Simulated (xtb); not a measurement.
# GFN-FF run of B2SiNH5 (SMILES BN1B[SiH2]1)

Aim: energy and forces of B2SiNH5. 

The calculation is run with xtb 6.7.1 later snapshot.

3 further runs of the same task are left out: 3 set aside as unsound or not needed.

**1. Starting point**

The species is B2SiNH5 (9 atoms), meant as a singlet with charge 0. As SMILES, `BN1B[SiH2]1`. The coordinates come from a GFN2-xTB relaxation.

Bond lengths: B1–N2 1.385 Å, N2–B3 1.368 Å, N2–Si4 1.861 Å, B3–Si4 1.890 Å, B1–H5 1.177 Å, B1–H6 1.177 Å, B3–H7 1.159 Å, Si4–H8 1.471 Å, Si4–H9 1.471 Å. Some angles: B1–N2–B3 160.6°, B1–N2–Si4 129.6°, B3–N2–Si4 69.7°, N2–B3–Si4 67.5°, N2–Si4–B3 42.8°, N2–B1–H5 119.4°, N2–B1–H6 119.7°, N2–B3–H7 133.1°, Si4–B3–H7 159.4°, N2–Si4–H8 109.2°.

**2. Energy and forces at GFN-FF**

File coord:

```
$coord
     -1.718365759645      2.267539068722      0.575459399471  b
      0.380609738761      0.732646818517      0.285235261251  n
      2.843433105202     -0.051173783455      0.259761753091  b
      0.586911139786     -2.602077284565     -0.813640480219  si
     -2.918152876170      2.132952774126      2.444096180546  h
     -2.359871087171      3.584980533766     -1.098497796245  h
      4.727546743238      0.917386444461      0.817722288648  h
     -0.949096048832     -4.210366497450      0.854307386421  h
     -0.593033852430     -2.771869176862     -3.324443992964  h
$end
```

The run is started by

```
$ xtb coord -u 0 --grad --gfnff --parallel 1 | tee coord.out
```

Log:

```text
* xtb version 6.7.1
[...]
         ::                     SUMMARY                     ::
         :::::::::::::::::::::::::::::::::::::::::::::::::::::
         :: total energy              -1.084663428307 Eh    ::
         :: gradient norm              0.046412058624 Eh/a0 ::
         ::.................................................::
         :: bond energy               -1.124516205998 Eh    ::
         :: angle energy               0.019345776817 Eh    ::
         :: torsion energy             0.004112500002 Eh    ::
         :: repulsion energy           0.030848040155 Eh    ::
         :: electrostat energy        -0.010832273477 Eh    ::
         :: dispersion energy         -0.003647668852 Eh    ::
         :: HB energy                  0.000000000000 Eh    ::
         :: XB energy                  0.000000000000 Eh    ::
         :: bonded atm energy          0.000026403045 Eh    ::
         :: external energy            0.000000000000 Eh    ::
         :: add. restraining           0.000000000000 Eh    ::
         :: total charge               0.000000000000 e     ::
[...]
molecular dipole:
                 x           y           z       tot (Debye)
 q only:       -0.056      -0.207      -0.076       0.578
           -------------------------------------------------
          | TOTAL ENERGY               -1.084663428307 Eh   |
          | GRADIENT NORM               0.046412058624 Eh/α |
           -------------------------------------------------
########################################################################
[WARNING] Runtime exception occurred
-1- gfnff_setup: Could not read topology file.
########################################################################
[...]
```

Standard error:

```text
normal termination of xtb
```

It took 0.009 s on 1 thread of Arm Neoverse V2, shared host.

**3. Results**

Level: GFN-FF.

```
                           quantity         value
     steric energy (arbitrary zero)   -1.08466 Eh
dipole moment (from atomic charges)        0.58 D
                  dispersion energy  -9.58 kJ/mol
           largest force on an atom    1.439 eV/Å
```

**Reading.** The largest force is 1.44 eV/Å: the shape isn't a stationary point for this species at this level.
